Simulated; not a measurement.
# AcN (WC type): from the first guess to the electronic structure, part 4 of 4

Aim: bring AcN (WC type) to zero pressure, then compute its bands, density of states and charges. The start comes from a prototype table, not from a measured structure.

DFT PBEsol, scalar-relativistic, plane waves, PAW.

## Step 11: Bands and density of states at the final cell

Input file input.yaml:

```yaml
crystal:
  lattice:
    - [3.6551561286, 1.0e-10, 0.0]
    - [-1.8275780644, 3.1654580621, 0.0]
    - [0.0, 0.0, 3.3337918348]
  atoms:
    - { symbol: Ac, position: [0.0, 0.0, 0.0] }
    - { symbol: "N", position: [0.6666666667, 0.3333333333, 0.5] }
basis:
  ecutwfc: 600
  ecutrho_ratio: 5
kpoints:
  mp_grid: { grid: [10, 10, 10] }
  band_path:
    path:
      - [[0.0, 0.0, 0.0], [0.5, 0.0, 0.0], [0.33333333, 0.33333333, 0.0], [0.0, 0.0, 0.0], [0.0, 0.0, 0.5], [0.5, 0.0, 0.5], [0.33333333, 0.33333333, 0.5], [0.0, 0.0, 0.5]]
      - [[0.5, 0.0, 0.5], [0.5, 0.0, 0.0]]
      - [[0.33333333, 0.33333333, 0.5], [0.33333333, 0.33333333, 0.0]]
    npoints: 14
hamiltonian:
  xc: pbesol
scf:
  occupations: { method: gaussian, width: 0.05 }
  n_extra_bands: 12
output:
  forces: true
  stress: true
  eigenvalues: true
  populations: true
  hubbard: { sites: [{ species: Ac, l: f }] }
  dos: { projected: true, de: 0.02, nscf_kmesh: { grid: [15, 15, 15] } }
  bader: false
  write_density: true
  write_potential: true
  elf: true
  volumetric_format: npy
```

Run with:

```bash
> dft run input.yaml --threads 4 --pin off --max-ram 4096MiB --backend cpu --events-out ev --progress --plain --runs-dir out
```

The program printed:

```text
Warning: RAYON_NUM_THREADS=4 ignored (pool sized by the plan → 4); use --threads N
Ac: projections on atomic orbitals take those of the free atom [Xe 4f14] 5d10 5f0 6s2 6p6 6d1 7s2, of charge +0.00 (hamiltonian.pseudopotentials.projection_atoms); the dataset's partial waves leave at most 8.6e-6 of an orbital's norm unspanned inside its sphere
scf.n_extra_bands = 12 over 13 filled bands (N_el = 26.0): the run solves 25 bands
Engine: dft, aarch64-unknown-linux-gnu
Pseudopotentials: kind: paw
Pseudopotential: Ac, paw, valence charge 21, recommended cutoff 590 eV (normal), Ac.paw
Pseudopotential: N, paw, valence charge 5, recommended cutoff 420 eV (normal), N.paw
Functional definition: PBEsol
  exchange = pbesol_x
  correlation = pbesol_c
Crystal: 2 atoms, lattice volume = 38.573 Å³
Basis set: ecut = 600 eV, 1315 PW (Γ), exchange–correlation on 72×72×60 points (8 copies of the dense FFT grid, shifted against one another)
Bands: 25, of which v1, the nominal top of the filled ones, is band 13 counted from 1 (12 counted from 0)
Symmetry: 12 space group operations
Space group: P-6m2 (ITA 187), of the structure as read, at distance tolerance 3.4e-5 Å
k-points: 84 of 1000 (time reversal used)
Non-local potential: Ac, projectors of the file, l = 0: 3, l = 1: 3, l = 2: 3, l = 3: 3
Non-local potential: N, projectors of the file, l = 0: 2, l = 1: 2, l = 2: 1
PAW form: soft (Blöchl's): semilocal exchange-correlation on the pseudo side does not see the compensation charge
PAW frozen core: Ac, regenerated for the run's functional, and the local potential with it (the file was generated under x = pbe(κ = 0.804, μ = 0.2195149727645171), c = pbe(β = 0.06672455060314922))
PAW frozen core: N, regenerated for the run's functional, and the local potential with it (the file was generated under x = pbe(κ = 0.804, μ = 0.2195149727645171), c = pbe(β = 0.06672455060314922))
PAW one-centre angular grid: Ac, 590 points (default); XC on 64 Gauss nodes
PAW one-centre angular grid: N, 110 points (default); XC on 64 Gauss nodes
Initial density: superposition of atomic densities (chi_scale 0.1, normalization cell, long waves kept (reshape's long-wave potential 0.00 eV rms))
Initial wavefunctions: pseudopotential atomic-orbital guess
Functional: x = pbesol(κ = 0.804, μ = 0.12345679012345678), c = pbesol(β = 0.046)
SCF iter   1: F=—  HF=-16238.848132 eV  |F-HF|=—  |Δ(HF+E_count)|=         —  Δρ=3.66e-2  dr2=5.06e-1  ethr=3.10e-3  ⟨swp⟩=7.5  Hψ=13267  notcnv=0  defer=55
preconditioner: auto → none  [insulator: Δε(μ)=0.149 eV  Ē_g=14.973 eV  σ=0.050 eV  W_gap=0.90  n_scr=8 (ndim 8)  ℏωp=22.4 eV  f_vac=0.000  D(μ)=0.11/eV (n_scr^D=0)  ε∞_Penn≈3.2]
SCF iter   2: F=—  HF=-16238.748726 eV  |F-HF|=—  |Δ(HF+E_count)|=   9.94e-2  Δρ=1.66e-2  dr2=9.92e-2  ethr=1.94e-3  ⟨swp⟩=2.0  Hψ=3261  notcnv=0  defer=517
SCF iter   3: F=—  HF=-16238.740765 eV  |F-HF|=—  |Δ(HF+E_count)|=   7.96e-3  Δρ=1.86e-3  dr2=1.03e-3  ethr=3.82e-4  ⟨swp⟩=2.5  Hψ=2365  notcnv=0  defer=517
SCF iter   4: F=—  HF=-16238.740997 eV  |F-HF|=—  |Δ(HF+E_count)|=   2.32e-4  Δρ=3.26e-4  dr2=2.29e-5  ethr=3.98e-6  ⟨swp⟩=2.0  Hψ=2266  notcnv=0  defer=517
SCF iter   5: F=—  HF=-16238.740984 eV  |F-HF|=—  |Δ(HF+E_count)|=   1.29e-5  Δρ=7.00e-5  dr2=5.11e-7  ethr=8.82e-8  ⟨swp⟩=2.1  Hψ=2730  notcnv=0  defer=517
SCF iter   6: F=-16238.740984 eV  HF=-16238.740984 eV  |F-HF|=2.14e-8  |Δ(HF+E_count)|=   3.40e-7  Δρ=8.78e-6  dr2=3.15e-8  ethr=3.85e-10  ⟨swp⟩=16.6  Hψ=20248  notcnv=0
SCF 1 converged in 6 iterations: F = -16238.740984 eV  dr2 = 3.15e-8
  Residual-converged pass: ⟨swp⟩=1.0  Hψ=2436  notcnv=0  max |occ|·‖R‖ = 7.0e-9 eV (tolerance 1.0e-8 eV)  dr2=3.15e-8  dr2_onsite=1.72e-10  max |Δocc| = 7.7e-11
NSCF: frozen V_eff on 129 k-points
NSCF: frozen V_eff on 216 k-points
SCF converged after 6 iterations
Free energy (F): -16238.740984 eV
Harris-Foulkes:  -16238.740984 eV  (|F-HF|=2.14e-8)
Internal energy: -16238.740850 eV  (E = F + TS)
E sigma→0 (E₀):  -16238.740917 eV
Entropy (-TS):   -0.000133 eV (-0.067 meV/atom)
Fermi energy:    15.796382 eV
--- Per-component energies (eV) ---
  E_band       = -507.349495
  E_kinetic    = 529.288815
  E_local      = -3082.662740  (includes V_loc(G=0)·N_el)
  E_nonlocal   = 680.805396
  E_hartree    = 1061.777224
  E_xc         = -675.165806
  E_vxc        = -302.315582  (∫ρ·V_xc dr)
  E_paw        = -11601.120676  (= ΣΔE_a)
  E_vpaw       = -456.025828  (= ΣTr[D̂ρ^β])
  E_aug_tail   = 0.000714  (compensation charges beyond the density's cutoff)
  E_ewald      = -3151.929684
  E_core_change = 0.265908  (= ΣΔE_core)
  E_smearing   = -0.000133  (= −TS)
  E_closure    = 0.000000  (closes the sum)
  Σ components = -16238.740984   (vs F -16238.740984, Δ=0.00e0)
--- Forces (eV/Å), atoms counted from 1 ---
  atom   1  Ac    -0.00000000    -0.00000000    -0.00000000
  atom   2  N     -0.00000000     0.00000000     0.00000000
  max |Σ_I F_I| component: 1.30e-16 eV/Å
--- Stress (GPa, compression-positive) ---
        0.018449       0.000000      -0.000000
        0.000000       0.018449      -0.000000
       -0.000000      -0.000000       0.017321
  P = ⅓ Tr σ = 0.0181 GPa (0.181 kbar)
--- Band table (eV; the first three rows and the last of 84) ---
  k-point 0: bands = ["-57.2505", "-57.2505", "-57.2487", "-57.2294", "-57.2294", "-18.5620", "2.5186", "2.5186", "2.8121", "3.2197", "14.0749", "14.0749", "15.3797", "15.7464", "17.0295", "20.6985", "20.6985", "21.9056", "22.3459", "22.3459", "23.1668", "23.1668", "23.6660", "23.7336", "24.9900"]
  k-point 1: bands = ["-57.2505", "-57.2505", "-57.2481", "-57.2295", "-57.2295", "-18.5374", "1.8880", "2.5546", "2.5546", "4.0005", "14.0963", "14.0963", "14.9073", "16.0708", "17.3943", "20.4484", "20.4484", "22.1091", "22.1091", "22.2597", "23.3686", "23.3686", "23.5134", "23.7369", "24.9055"]
  k-point 2: bands = ["-57.2505", "-57.2505", "-57.2465", "-57.2298", "-57.2298", "-18.4720", "0.7866", "2.6507", "2.6507", "4.7665", "13.9284", "14.1443", "14.1443", "16.8201", "18.3476", "19.9110", "19.9110", "21.6596", "21.6596", "22.8790", "23.2468", "23.5944", "23.5944", "23.7455", "24.7476"]
  k-point 83: bands = ["-57.2497", "-57.2493", "-57.2416", "-57.2309", "-57.2308", "-18.0857", "0.4019", "1.1384", "1.5845", "3.4700", "11.8584", "14.3464", "15.9167", "19.0822", "20.2323", "20.6697", "21.4277", "21.7968", "22.6662", "23.1121", "23.4009", "23.6916", "25.0688", "25.6663", "26.7762"]
--- Löwdin populations: 2 sites ---
  site symbol       q [e]
     0     Ac     20.5936
     1      N      5.3833
  spilling = 0.000889 (of n_electrons = 26.000000)
--- Occupation matrices: 1 shell (Löwdin-built; ε = 2.00e-2, provisional) ---
  Ac0 f_5F: site group D3h (-6m2)
  Ac0 f_5F -      Tr n = 0.3280  λ = 0.033 0.037 0.044 0.047 0.047 0.060 0.060  [7× z3 0.14 E''(0.29)]
  Tr n, λ and their labels are of the run-group-symmetrised matrices; stabiliser: 24 of 24 elements of G0×{1,Θ} (closed), max defect 3.7e-16 at τ = 4.2e-3
```

It took 12 s on 4 threads of Arm Neoverse V2, shared host; peak memory 0.54 GiB.

Read off: volume 19.286 Å³/atom, pressure 0.02 GPa, no gap.

Band energies at the corners of the path (eV from the Fermi level), the three nearest on each side:

| point | filled | empty |
| --- | --- | --- |
| Γ | -1.72 -0.42 -0.05 | 1.23 4.90 4.90 |
| M | -2.92 -1.51 -0.50 | 0.19 4.39 5.32 |
| K | -2.72 -1.62 -0.94 | 2.17 2.78 3.80 |
| A | -3.84 -1.61 -1.61 | 2.45 3.47 3.47 |
| L | -2.62 -2.42 -1.95 | 3.51 4.41 5.70 |
| H | -4.01 -1.37 | 0.21 3.47 4.59 |

Where fewer filled levels are listed, no further ones lie within 9 eV under the Fermi level in the band file.

Bands that cross the Fermi level on the path (counted from 0), with the number of crossings: 12: 3, 13: 3.

Counts of states by energy window, in eV from the Fermi level:

| from | to | total | Ac 6d | Ac 5f | N 2p |
| --- | --- | --- | --- | --- | --- |
| -7 | -6 | 0.00 | 0.00 | 0.00 | 0.00 |
| -6 | -5 | 0.00 | 0.00 | 0.00 | 0.00 |
| -5 | -4 | 0.00 | 0.00 | 0.00 | 0.00 |
| -4 | -3 | 0.49 | 0.19 | 0.02 | 0.24 |
| -3 | -2 | 1.99 | 0.55 | 0.11 | 1.09 |
| -2 | -1 | 2.37 | 0.45 | 0.19 | 1.59 |
| -1 | 0 | 1.15 | 0.11 | 0.10 | 0.84 |
| 0 | 1 | 0.31 | 0.24 | 0.02 | 0.03 |
| 1 | 2 | 0.94 | 0.63 | 0.13 | 0.08 |
| 2 | 3 | 0.94 | 0.47 | 0.22 | 0.13 |
| 3 | 4 | 1.32 | 0.61 | 0.46 | 0.12 |
| 4 | 5 | 2.43 | 0.84 | 1.22 | 0.19 |
| 5 | 6 | 3.43 | 0.72 | 2.32 | 0.20 |

How the shells are filled (orbitals counted by the eigenvalues of the occupation matrices):

| shell | channel | electrons | over 0.8 | 0.2 to 0.8 | under 0.2 |
| --- | --- | --- | --- | --- | --- |
| Ac 5f (atom 1) | each spin | 0.33 | 0 | 0 | 7 |

Density in a lattice plane of the grid's cell (edges 3.66 and 3.33 Å, at 0.000 of the third edge), which holds Ac.

Values in e/Å³, 10 rows by 12 columns:
```
10.01  9.06  2.98  1.07  0.37  0.15  0.10  0.15  0.37  1.07  2.98  9.06
 4.36  2.70  1.40  0.60  0.25  0.15  0.13  0.15  0.25  0.60  1.40  2.70
 1.25  0.80  0.51  0.28  0.19  0.18  0.19  0.18  0.19  0.28  0.51  0.80
 0.32  0.25  0.20  0.17  0.19  0.24  0.26  0.24  0.19  0.17  0.20  0.25
 0.11  0.14  0.13  0.15  0.20  0.26  0.29  0.26  0.20  0.15  0.13  0.14
 0.32  0.25  0.20  0.17  0.19  0.24  0.26  0.24  0.19  0.17  0.20  0.25
 1.25  0.80  0.51  0.28  0.19  0.18  0.19  0.18  0.19  0.28  0.51  0.80
 4.36  2.70  1.40  0.60  0.25  0.15  0.13  0.15  0.25  0.60  1.40  2.70
10.01  9.06  2.98  1.07  0.37  0.15  0.10  0.15  0.37  1.07  2.98  9.06
45.88 11.10  5.71  1.47  0.34  0.10  0.12  0.10  0.34  1.47  5.71 11.10
```
Columns run along the first of these edges and rows up along the second, over one cell in 12 and 10 even steps from the bottom left corner. Atoms in the plane (fractional): Ac at (1.00, 0.00).

ELF in the same plane.

Ten even steps from ' ' (0.00) to '@' (0.71):
```
      --##@@@@%%**--....  ....--**%%@@@@##--    
  ..--++%%@@@@##++::..........::++##@@@@%%++--..
++**##%%@@@@%%**--::..........::--**%%@@@@%%##**
@@@@@@@@@@%%**==::::::------::::::==**%%@@@@@@@@
@@@@@@%%##**==::::::--==++==--::::::==**##%%@@@@
%%%%##**==--::::--==++**##**++==--::::--==**##%%
======--::::::::==++##%%%%%%##++==::::::::--====
............::--++##%%@@@@@@%%##++--::..........
        ....::==**##%%@@@@@@%%##**==::....      
............::--++##%%@@@@@@%%##++--::..........
======--::::::::==++##%%%%%%##++==::::::::--====
%%%%##**==--::::--==++**##**++==--::::--==**##%%
@@@@@@%%##**==::::::--==++==--::::::==**##%%@@@@
@@@@@@@@@@%%**==::::::------::::::==**%%@@@@@@@@
++**##%%@@@@%%**--::..........::--**%%@@@@%%##**
  ..--++%%@@@@##++::..........::++##@@@@%%++--..
      --##@@@@%%**--....  ....--**%%@@@@##--    
      ::**@@@@%%**--....  ....--**%%@@@@**::    
```
Columns run along the first of these edges and rows up along the second, over one cell in 24 and 18 even steps from the bottom left corner. Atoms in the plane (fractional): Ac at (1.00, 0.00).

Both are smooth fields of the valence electrons: close to the nuclei they are not physical.

Outside the cores ELF peaks at 0.82 in the shell around N, 0.7 Å from N.

ELF in the plane through atom 1 (Ac) and two of its nearest N neighbours, 7.2 Å on a side, that atom in the middle and its first bond to the right.

Values, 10 rows by 13 columns:
```
0.06 0.24 0.67 0.59 0.24 0.13 0.48 0.67 0.59 0.25 0.08 0.06 0.30
0.12 0.66 0.10 0.03 0.65 0.24 0.81 0.28 0.81 0.51 0.08 0.04 0.07
0.11 0.71 0.60 0.57 0.64 0.17 0.74 0.81 0.78 0.28 0.06 0.05 0.05
0.04 0.09 0.19 0.17 0.06 0.27 0.39 0.23 0.12 0.17 0.39 0.43 0.26
0.07 0.07 0.09 0.08 0.38 0.61 0.14 0.60 0.29 0.65 0.77 0.75 0.72
0.58 0.19 0.07 0.06 0.53 0.64 0.14 0.61 0.33 0.63 0.75 0.78 0.67
0.81 0.32 0.06 0.04 0.09 0.39 0.46 0.27 0.06 0.18 0.24 0.30 0.16
0.64 0.14 0.06 0.05 0.05 0.07 0.09 0.09 0.64 0.57 0.58 0.48 0.24
0.11 0.29 0.51 0.48 0.23 0.08 0.07 0.19 0.70 0.03 0.10 0.64 0.30
0.20 0.79 0.56 0.80 0.60 0.11 0.04 0.07 0.52 0.66 0.67 0.24 0.11
```
Atoms in the plane (Å from the middle): Ac (2.1, -2.6), N (2.7, 0.0), Ac (0.0, 0.0), N (0.6, 2.6), Ac (-2.1, 2.6).

## Step 12: Summary of results

This closing draws on all 4 parts. Changes of volume or cell count from the first structure of part 1.

```
                     quantity                                                                       value
                  space group                                                             P-6m2 (No. 187)
            conventional cell  a = 3.655 Å, b = 3.655 Å, c = 3.334 Å, α = 90.00°, β = 90.00°, γ = 120.00°
                       volume                                                              19.286 Å³/atom
                     pressure                                                                    0.02 GPa
                          gap                                                                none (metal)
    states at the Fermi level   about 0.23 (mean within 0.5 eV; 0.17 at the level itself) per eV per cell
highest ELF outside the cores                                                    0.82, about 0.7 Å from N
```

Over the 8 runs shown the cell moved from 24.10 to 19.29 Å³/atom, a change of -20.0 %, where the pressure is zero within 0.02 GPa. Relaxing shape and atoms at fixed volume gained 74 meV/atom in step 3. Bands cross the Fermi level, so it is a metal at this level, though with only 0.2 states per eV per cell at the Fermi level; the largest share of the states at the Fermi level is N 2p (58 % of the projected weight, then Ac 6d with 30 %). Spin–orbit coupling is left out, though the cell holds Ac; in elements this heavy it can shift levels and gaps by tenths of an eV.
